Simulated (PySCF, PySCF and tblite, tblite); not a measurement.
**C7H12O4: conformers and averaged spectra**

Aim: find the conformers of C7H12O4 (`COC(=O)C(=O)OCC(C)C`), weigh them, and average their properties.

Computed with tblite 0.8.0 (tight binding) and PySCF 2.14.0 (DFT, with response routines of our own); each step states its level. Atoms count from 0 throughout.

### Step 1. The starting structure

23 atoms, charge 0, multiplicity 1; geometry from: MMFF94s geometry.

Bonds of the start (Å): C0–H11 1.10, C0–H12 1.09, C0–H13 1.09, C0–O1 1.44, C10–H20 1.09, C10–H21 1.10, C10–H22 1.11, C2–C4 1.54, C2–O3 1.20, C4–O5 1.23, C4–O6 1.35, C7–C8 1.54, C7–H14 1.10, C7–H15 1.10, C8–C10 1.53, C8–C9 1.53, C8–H16 1.09, C9–H17 1.10, C9–H18 1.10, C9–H19 1.09, O1–C2 1.35, O6–C7 1.43.

### Step 2. GFN2-xTB relaxation, conformer 1

What the job is given:

```
{"job": {"xc": "GFN2-xTB", "basis": "xTB", "kind": "relax"}, "charge": 0, "multiplicity": 1}
C      4.378000     0.039100     1.234500
O      3.229600     0.369700     0.423900
C      2.391900    -0.674300     0.262700
O      2.481500    -1.793700     0.693100
C      1.214700    -0.216400    -0.613000
O      1.134300    -0.469600    -1.811500
O      0.336700     0.475700     0.138600
C     -0.822400     0.959600    -0.539800
C     -1.918200    -0.123200    -0.598500
C     -3.135400     0.391800    -1.376300
C     -2.346200    -0.561700     0.802500
H      4.053000    -0.256800     2.243600
H      4.988700     0.937400     1.326000
H      4.963500    -0.751600     0.761800
H     -0.567100     1.318000    -1.546100
H     -1.186600     1.831400     0.024300
H     -1.526600    -1.001200    -1.110800
H     -3.906900    -0.383700    -1.450600
H     -2.845200     0.674600    -2.394400
H     -3.566700     1.274500    -0.893500
H     -3.130900    -1.316200     0.757000
H     -1.500300    -0.988300     1.353900
H     -2.724200     0.291900     1.397900
```

On the command line:

```sh
$ OMP_NUM_THREADS=1 python ens_run.py task.json out
```

The driver reads the study from task.json and runs its stages one after another.

Output:

```text
step      E/eV     max force
  0   -1017.07896    2.294
  1   -1017.15506    2.372
  2   -1017.19655    0.474
  3   -1017.20554    0.220
  4   -1017.21354    0.234
  5   -1017.21759    0.328
  6   -1017.22072    0.140
  7   -1017.22265    0.097
  8   -1017.22358    0.076
  9   -1017.22411    0.036
 10   -1017.22411    0.036
 11   -1017.22425    0.034
 12   -1017.22446    0.037
 13   -1017.22461    0.030
 14   -1017.22481    0.025
 15   -1017.22499    0.034
 16   -1017.22516    0.035
 17   -1017.22532    0.034
 18   -1017.22547    0.026
 19   -1017.22562    0.026
 20   -1017.22578    0.026
 21   -1017.22587    0.021
 22   -1017.22595    0.019
 23   -1017.22603    0.019
 24   -1017.22612    0.023
 25   -1017.22621    0.023
 26   -1017.22629    0.018
 27   -1017.22636    0.019
 28   -1017.22644    0.020
 29   -1017.22653    0.021
 30   -1017.22663    0.023
 31   -1017.22671    0.020
 32   -1017.22680    0.021
 33   -1017.22690    0.024
 34   -1017.22701    0.026
 35   -1017.22710    0.025
 36   -1017.22716    0.019
 37   -1017.22721    0.017
 38   -1017.22727    0.025
 39   -1017.22732    0.024
 40   -1017.22737    0.015
 41   -1017.22740    0.015
 42   -1017.22744    0.016
 43   -1017.22747    0.017
 44   -1017.22752    0.019
 45   -1017.22758    0.019
 46   -1017.22763    0.016
 47   -1017.22766    0.017
 48   -1017.22770    0.016
 49   -1017.22773    0.019
 50   -1017.22777    0.016
 51   -1017.22780    0.010
 52   -1017.22782    0.009
 53   -1017.22784    0.009
 54   -1017.22786    0.010
 55   -1017.22788    0.010
 56   -1017.22789    0.010
 57   -1017.22791    0.010
 58   -1017.22793    0.013
 59   -1017.22796    0.014
 60   -1017.22799    0.013
 61   -1017.22803    0.019
 62   -1017.22810    0.022
 63   -1017.22818    0.023
 64   -1017.22830    0.031
 65   -1017.22844    0.033
 66   -1017.22858    0.029
 67   -1017.22870    0.025
 68   -1017.22880    0.029
 69   -1017.22891    0.031
 70   -1017.22898    0.053
 71   -1017.22907    0.029
 72   -1017.22914    0.019
 73   -1017.22928    0.037
 74   -1017.22936    0.039
 75   -1017.22952    0.027
 76   -1017.22960    0.022
 77   -1017.22968    0.043
 78   -1017.22980    0.041
 79   -1017.22997    0.040
 80   -1017.23013    0.076
 81   -1017.23020    0.042
 82   -1017.23026    0.016
 83   -1017.23029    0.018
 84   -1017.23032    0.017
 85   -1017.23035    0.014
 86   -1017.23038    0.013
 87   -1017.23041    0.014
 88   -1017.23046    0.019
 89   -1017.23053    0.023
 90   -1017.23062    0.025
 91   -1017.23073    0.028
 92   -1017.23083    0.021
 93   -1017.23091    0.041
 94   -1017.23099    0.021
 95   -1017.23107    0.018
 96   -1017.23118    0.016
 97   -1017.23124    0.018
 98   -1017.23130    0.015
 99   -1017.23135    0.016
100   -1017.23142    0.027
101   -1017.23152    0.027
102   -1017.23163    0.043
103   -1017.23174    0.023
104   -1017.23182    0.024
105   -1017.23189    0.015
106   -1017.23194    0.016
107   -1017.23198    0.013
108   -1017.23200    0.013
109   -1017.23202    0.010
110   -1017.23205    0.011
111   -1017.23206    0.008
112   -1017.23207    0.009
113   -1017.23209    0.007
114   -1017.23210    0.010
115   -1017.23212    0.010
116   -1017.23214    0.010
117   -1017.23216    0.011
118   -1017.23219    0.013
119   -1017.23222    0.018
120   -1017.23226    0.018
121   -1017.23230    0.011
122   -1017.23232    0.015
123   -1017.23234    0.010
124   -1017.23235    0.011
125   -1017.23238    0.011
126   -1017.23241    0.011
127   -1017.23244    0.012
128   -1017.23247    0.011
129   -1017.23250    0.012
130   -1017.23256    0.018
131   -1017.23264    0.022
132   -1017.23268    0.083
133   -1017.23279    0.015
134   -1017.23285    0.012
135   -1017.23291    0.019
136   -1017.23296    0.022
137   -1017.23303    0.011
138   -1017.23306    0.021
139   -1017.23307    0.031
140   -1017.23309    0.008
141   -1017.23311    0.010
142   -1017.23313    0.013
143   -1017.23315    0.009
144   -1017.23316    0.010
145   -1017.23318    0.015
146   -1017.23319    0.013
147   -1017.23320    0.014
148   -1017.23320    0.007
149   -1017.23321    0.008
150   -1017.23321    0.005
151   -1017.23322    0.006
152   -1017.23322    0.005
153   -1017.23323    0.005
154   -1017.23323    0.005
155   -1017.23324    0.005
156   -1017.23324    0.005
157   -1017.23325    0.006
158   -1017.23325    0.006
159   -1017.23326    0.007
160   -1017.23327    0.007
161   -1017.23328    0.007
162   -1017.23329    0.006
163   -1017.23329    0.005
164   -1017.23330    0.005
165   -1017.23331    0.006
166   -1017.23331    0.005
167   -1017.23331    0.003
```

It took 1.1 s on 1 thread of Arm Neoverse V2, shared host.

Gain 0.154 eV; displacement 0.30 Å root mean square.

**GFN2-xTB relaxation, conformer 2**

What the job is given:

```
{"job": {"xc": "GFN2-xTB", "basis": "xTB", "kind": "relax"}, "charge": 0, "multiplicity": 1}
C      4.521500    -0.517100     0.293500
O      3.281800     0.165200     0.008800
C      2.364000    -0.630900    -0.560900
O      2.452200    -1.797000    -0.869300
C      1.091900     0.198200    -0.815900
O      0.810300     0.660000    -1.918200
O      0.392000     0.296300     0.324200
C     -0.831800     1.037700     0.271700
C     -2.024900     0.083700     0.464800
C     -2.140600    -0.933000    -0.668100
C     -3.329900     0.883800     0.578400
H      5.193200     0.197900     0.761100
H      4.963700    -0.875500    -0.622200
H      4.351900    -1.340700     0.991200
H     -0.941400     1.616100    -0.659200
H     -0.805900     1.760300     1.099800
H     -1.878200    -0.471500     1.397700
H     -1.253200    -1.580900    -0.711700
H     -2.240000    -0.431300    -1.637000
H     -3.002300    -1.579100    -0.525000
H     -3.528700     1.463700    -0.328600
H     -4.180300     0.223200     0.756800
H     -3.270100     1.597700     1.429700
```

Output:

```text
step      E/eV     max force
  0   -1017.07232    2.312
  1   -1017.14732    2.394
  2   -1017.19135    0.445
  3   -1017.19999    0.250
  4   -1017.20687    0.171
  5   -1017.21028    0.226
  6   -1017.21249    0.170
  7   -1017.21397    0.082
  8   -1017.21514    0.076
  9   -1017.21570    0.051
 10   -1017.21613    0.052
 11   -1017.21654    0.063
 12   -1017.21703    0.075
 13   -1017.21753    0.057
 14   -1017.21801    0.050
 15   -1017.21844    0.042
 16   -1017.21874    0.041
 17   -1017.21891    0.030
 18   -1017.21891    0.030
 19   -1017.21897    0.032
 20   -1017.21905    0.026
 21   -1017.21909    0.021
 22   -1017.21913    0.020
 23   -1017.21916    0.018
 24   -1017.21920    0.020
 25   -1017.21923    0.014
 26   -1017.21927    0.017
 27   -1017.21931    0.019
 28   -1017.21936    0.016
 29   -1017.21942    0.015
 30   -1017.21947    0.019
 31   -1017.21953    0.024
 32   -1017.21960    0.021
 33   -1017.21968    0.027
 34   -1017.21978    0.026
 35   -1017.21987    0.023
 36   -1017.21995    0.023
 37   -1017.22001    0.016
 38   -1017.22007    0.019
 39   -1017.22014    0.022
 40   -1017.22023    0.025
 41   -1017.22031    0.021
 42   -1017.22037    0.018
 43   -1017.22044    0.021
 44   -1017.22052    0.026
 45   -1017.22063    0.034
 46   -1017.22074    0.029
 47   -1017.22084    0.027
 48   -1017.22093    0.025
 49   -1017.22103    0.025
 50   -1017.22113    0.029
 51   -1017.22122    0.025
 52   -1017.22128    0.015
 53   -1017.22131    0.013
 54   -1017.22134    0.013
 55   -1017.22138    0.015
 56   -1017.22141    0.015
 57   -1017.22145    0.012
 58   -1017.22150    0.017
 59   -1017.22154    0.021
 60   -1017.22159    0.019
 61   -1017.22163    0.014
 62   -1017.22167    0.015
 63   -1017.22171    0.016
 64   -1017.22175    0.021
 65   -1017.22179    0.021
 66   -1017.22183    0.023
 67   -1017.22186    0.013
 68   -1017.22189    0.019
 69   -1017.22196    0.029
 70   -1017.22206    0.033
 71   -1017.22218    0.027
 72   -1017.22228    0.018
 73   -1017.22236    0.018
 74   -1017.22241    0.047
 75   -1017.22246    0.018
 76   -1017.22250    0.015
 77   -1017.22252    0.019
 78   -1017.22255    0.019
 79   -1017.22257    0.012
 80   -1017.22259    0.010
 81   -1017.22261    0.010
 82   -1017.22263    0.015
 83   -1017.22266    0.013
 84   -1017.22268    0.011
 85   -1017.22270    0.017
 86   -1017.22273    0.018
 87   -1017.22275    0.017
 88   -1017.22277    0.011
 89   -1017.22279    0.008
 90   -1017.22280    0.008
 91   -1017.22281    0.011
 92   -1017.22283    0.008
 93   -1017.22284    0.007
 94   -1017.22285    0.011
 95   -1017.22287    0.016
 96   -1017.22290    0.015
 97   -1017.22293    0.016
 98   -1017.22298    0.017
 99   -1017.22303    0.019
100   -1017.22309    0.023
101   -1017.22315    0.017
102   -1017.22320    0.014
103   -1017.22325    0.018
104   -1017.22330    0.022
105   -1017.22336    0.017
106   -1017.22341    0.032
107   -1017.22345    0.013
108   -1017.22349    0.013
109   -1017.22354    0.020
110   -1017.22360    0.018
111   -1017.22366    0.016
112   -1017.22372    0.016
113   -1017.22379    0.016
114   -1017.22387    0.023
115   -1017.22393    0.019
116   -1017.22396    0.044
117   -1017.22400    0.011
118   -1017.22402    0.010
119   -1017.22405    0.012
120   -1017.22407    0.009
121   -1017.22408    0.008
122   -1017.22410    0.009
123   -1017.22411    0.009
124   -1017.22414    0.015
125   -1017.22417    0.020
126   -1017.22420    0.021
127   -1017.22424    0.017
128   -1017.22426    0.010
129   -1017.22428    0.009
130   -1017.22430    0.010
131   -1017.22432    0.011
132   -1017.22434    0.009
133   -1017.22435    0.010
134   -1017.22437    0.010
135   -1017.22440    0.011
136   -1017.22444    0.019
137   -1017.22447    0.013
138   -1017.22451    0.013
139   -1017.22454    0.016
140   -1017.22456    0.017
141   -1017.22459    0.012
142   -1017.22460    0.009
143   -1017.22462    0.006
144   -1017.22462    0.005
145   -1017.22463    0.010
146   -1017.22463    0.009
147   -1017.22464    0.012
148   -1017.22464    0.009
149   -1017.22465    0.007
150   -1017.22466    0.007
151   -1017.22466    0.009
152   -1017.22467    0.006
153   -1017.22467    0.006
154   -1017.22468    0.006
155   -1017.22468    0.006
156   -1017.22469    0.010
157   -1017.22470    0.008
158   -1017.22471    0.007
159   -1017.22471    0.007
160   -1017.22472    0.006
161   -1017.22473    0.005
162   -1017.22473    0.006
163   -1017.22474    0.005
164   -1017.22475    0.006
165   -1017.22475    0.006
166   -1017.22476    0.005
167   -1017.22476    0.006
168   -1017.22477    0.008
169   -1017.22478    0.009
170   -1017.22478    0.008
171   -1017.22479    0.006
172   -1017.22480    0.005
173   -1017.22480    0.004
174   -1017.22480    0.002
```

Run time: 1.1 s. Hardware: 1 thread of Arm Neoverse V2, shared host.

Gain 0.152 eV; displacement 0.21 Å root mean square.

### Step 3. GFN2-xTB relaxation, conformer 3

What the job is given:

```
{"job": {"xc": "GFN2-xTB", "basis": "xTB", "kind": "relax"}, "charge": 0, "multiplicity": 1}
C      4.076000     0.809200     0.065000
O      2.715800     0.391500     0.258200
C      2.505500    -0.897900    -0.099300
O      3.293200    -1.678000    -0.581400
C      1.028800    -1.243100     0.175100
O      0.661200    -1.890600     1.129400
O      0.268400    -0.712500    -0.821400
C     -1.136300    -0.951000    -0.695800
C     -1.804500     0.093500     0.197800
C     -3.303100    -0.205600     0.354700
C     -1.607700     1.507200    -0.356800
H      4.144100     1.849000     0.395800
H      4.325300     0.764200    -0.985400
H      4.759600     0.205500     0.661400
H     -1.333400    -1.963700    -0.330500
H     -1.559800    -0.907700    -1.701500
H     -1.343800     0.067300     1.193100
H     -3.814500    -0.177800    -0.616200
H     -3.777700     0.527800     1.018700
H     -3.446300    -1.197300     0.789100
H     -0.544200     1.769000    -0.403200
H     -2.028300     1.609700    -1.359400
H     -2.083200     2.258300     0.301600
```

Output:

```text
step      E/eV     max force
  0   -1017.08175    1.681
  1   -1017.17449    0.907
  2   -1017.19010    0.927
  3   -1017.20569    0.239
  4   -1017.21197    0.180
  5   -1017.21804    0.241
  6   -1017.22025    0.146
  7   -1017.22166    0.126
  8   -1017.22249    0.162
  9   -1017.22306    0.077
 10   -1017.22338    0.034
 11   -1017.22338    0.034
 12   -1017.22348    0.029
 13   -1017.22372    0.038
 14   -1017.22382    0.025
 15   -1017.22404    0.051
 16   -1017.22427    0.054
 17   -1017.22443    0.032
 18   -1017.22456    0.028
 19   -1017.22467    0.058
 20   -1017.22478    0.068
 21   -1017.22486    0.027
 22   -1017.22493    0.016
 23   -1017.22497    0.020
 24   -1017.22501    0.021
 25   -1017.22505    0.016
 26   -1017.22510    0.019
 27   -1017.22515    0.019
 28   -1017.22521    0.022
 29   -1017.22527    0.019
 30   -1017.22532    0.018
 31   -1017.22538    0.019
 32   -1017.22545    0.025
 33   -1017.22552    0.022
 34   -1017.22559    0.020
 35   -1017.22564    0.017
 36   -1017.22568    0.019
 37   -1017.22572    0.019
 38   -1017.22575    0.015
 39   -1017.22577    0.012
 40   -1017.22579    0.011
 41   -1017.22581    0.011
 42   -1017.22582    0.011
 43   -1017.22584    0.009
 44   -1017.22586    0.010
 45   -1017.22587    0.009
 46   -1017.22588    0.006
 47   -1017.22588    0.006
 48   -1017.22589    0.007
 49   -1017.22589    0.005
 50   -1017.22589    0.003
```

Wall time 0.33 s (1 thread of Arm Neoverse V2, shared host).

Gain 0.144 eV; displacement 0.04 Å root mean square.

GFN2-xTB relaxation, conformer 4:

What the job is given:

```
{"job": {"xc": "GFN2-xTB", "basis": "xTB", "kind": "relax"}, "charge": 0, "multiplicity": 1}
C      4.242500     0.438700    -0.582300
O      3.046800     0.418500     0.206800
C      1.987900     0.970200    -0.383600
O      1.922300     1.481500    -1.504600
C      0.776900     0.896800     0.566900
O      0.394400     1.843100     1.224300
O      0.251500    -0.340900     0.489400
C     -0.895400    -0.587900     1.316100
C     -2.168400    -0.712800     0.460200
C     -2.054600    -1.830500    -0.571200
C     -2.514500     0.607100    -0.239000
H      4.519800     1.470300    -0.801900
H      4.081900    -0.125700    -1.495100
H      5.043900    -0.029100    -0.013300
H     -1.032700     0.177000     2.092900
H     -0.722600    -1.539600     1.843100
H     -3.002300    -0.955100     1.135600
H     -2.991300    -1.957900    -1.124700
H     -1.821800    -2.780200    -0.083300
H     -1.255600    -1.619800    -1.299300
H     -1.752600     0.893400    -0.968200
H     -3.469900     0.534100    -0.762400
H     -2.590900     1.429900     0.503600
```

Output:

```text
step      E/eV     max force
  0   -1017.04824    2.722
  1   -1017.11463    3.091
  2   -1017.17832    0.367
  3   -1017.18705    0.239
  4   -1017.19641    0.222
  5   -1017.19979    0.206
  6   -1017.20267    0.154
  7   -1017.20418    0.109
  8   -1017.20520    0.088
  9   -1017.20568    0.044
 10   -1017.20598    0.042
 11   -1017.20627    0.058
 12   -1017.20658    0.061
 13   -1017.20688    0.041
 14   -1017.20716    0.041
 15   -1017.20742    0.037
 16   -1017.20742    0.037
 17   -1017.20754    0.031
 18   -1017.20772    0.054
 19   -1017.20779    0.044
 20   -1017.20787    0.032
 21   -1017.20798    0.020
 22   -1017.20804    0.023
 23   -1017.20818    0.052
 24   -1017.20830    0.046
 25   -1017.20844    0.028
 26   -1017.20860    0.027
 27   -1017.20870    0.028
 28   -1017.20880    0.022
 29   -1017.20890    0.029
 30   -1017.20903    0.032
 31   -1017.20916    0.035
 32   -1017.20926    0.026
 33   -1017.20933    0.018
 34   -1017.20939    0.020
 35   -1017.20945    0.026
 36   -1017.20952    0.028
 37   -1017.20960    0.023
 38   -1017.20970    0.025
 39   -1017.20981    0.039
 40   -1017.20994    0.041
 41   -1017.21009    0.035
 42   -1017.21028    0.033
 43   -1017.21051    0.038
 44   -1017.21078    0.041
 45   -1017.21105    0.044
 46   -1017.21136    0.045
 47   -1017.21170    0.043
 48   -1017.21200    0.042
 49   -1017.21224    0.042
 50   -1017.21240    0.028
 51   -1017.21251    0.023
 52   -1017.21259    0.024
 53   -1017.21266    0.018
 54   -1017.21271    0.037
 55   -1017.21278    0.021
 56   -1017.21285    0.019
 57   -1017.21294    0.022
 58   -1017.21299    0.017
 59   -1017.21307    0.021
 60   -1017.21314    0.019
 61   -1017.21323    0.019
 62   -1017.21331    0.018
 63   -1017.21340    0.022
 64   -1017.21350    0.023
 65   -1017.21360    0.020
 66   -1017.21367    0.020
 67   -1017.21375    0.020
 68   -1017.21385    0.025
 69   -1017.21398    0.028
 70   -1017.21414    0.025
 71   -1017.21429    0.026
 72   -1017.21444    0.033
 73   -1017.21456    0.076
 74   -1017.21477    0.040
 75   -1017.21494    0.026
 76   -1017.21507    0.018
 77   -1017.21513    0.017
 78   -1017.21522    0.022
 79   -1017.21528    0.019
 80   -1017.21533    0.013
 81   -1017.21535    0.016
 82   -1017.21539    0.019
 83   -1017.21544    0.021
 84   -1017.21551    0.021
 85   -1017.21557    0.020
 86   -1017.21563    0.024
 87   -1017.21567    0.021
 88   -1017.21571    0.015
 89   -1017.21575    0.012
 90   -1017.21576    0.020
 91   -1017.21578    0.010
 92   -1017.21579    0.010
 93   -1017.21581    0.012
 94   -1017.21585    0.012
 95   -1017.21588    0.014
 96   -1017.21593    0.016
 97   -1017.21600    0.019
 98   -1017.21609    0.025
 99   -1017.21621    0.029
100   -1017.21635    0.027
101   -1017.21650    0.028
102   -1017.21666    0.026
103   -1017.21685    0.025
104   -1017.21702    0.029
105   -1017.21715    0.032
106   -1017.21725    0.023
107   -1017.21733    0.061
108   -1017.21744    0.029
109   -1017.21760    0.025
110   -1017.21769    0.020
111   -1017.21779    0.017
112   -1017.21785    0.018
113   -1017.21791    0.021
114   -1017.21794    0.019
115   -1017.21796    0.011
116   -1017.21798    0.010
117   -1017.21800    0.010
118   -1017.21802    0.014
119   -1017.21804    0.015
120   -1017.21808    0.012
121   -1017.21811    0.013
122   -1017.21814    0.012
123   -1017.21818    0.017
124   -1017.21824    0.020
125   -1017.21831    0.019
126   -1017.21837    0.016
127   -1017.21841    0.014
128   -1017.21843    0.015
129   -1017.21845    0.022
130   -1017.21849    0.020
131   -1017.21854    0.018
132   -1017.21857    0.016
133   -1017.21861    0.013
134   -1017.21865    0.015
135   -1017.21869    0.012
136   -1017.21872    0.009
137   -1017.21874    0.009
138   -1017.21875    0.008
139   -1017.21876    0.007
140   -1017.21877    0.006
141   -1017.21878    0.005
142   -1017.21878    0.006
143   -1017.21879    0.007
144   -1017.21879    0.008
145   -1017.21880    0.007
146   -1017.21881    0.008
147   -1017.21883    0.009
148   -1017.21884    0.010
149   -1017.21886    0.012
150   -1017.21888    0.011
151   -1017.21890    0.010
152   -1017.21892    0.012
153   -1017.21893    0.009
154   -1017.21894    0.007
155   -1017.21895    0.007
156   -1017.21896    0.007
157   -1017.21897    0.007
158   -1017.21898    0.010
159   -1017.21900    0.010
160   -1017.21902    0.010
161   -1017.21903    0.009
162   -1017.21904    0.006
163   -1017.21905    0.006
164   -1017.21905    0.008
165   -1017.21906    0.006
166   -1017.21907    0.005
167   -1017.21908    0.006
168   -1017.21908    0.007
169   -1017.21909    0.006
170   -1017.21910    0.005
171   -1017.21910    0.005
172   -1017.21911    0.005
173   -1017.21911    0.005
174   -1017.21912    0.006
175   -1017.21913    0.006
176   -1017.21913    0.007
177   -1017.21914    0.005
178   -1017.21914    0.005
179   -1017.21915    0.004
180   -1017.21915    0.004
```

It took 1.2 s on 1 thread of Arm Neoverse V2, shared host.

Gain 0.171 eV; displacement 0.30 Å root mean square.

[end of part 1 of 4]
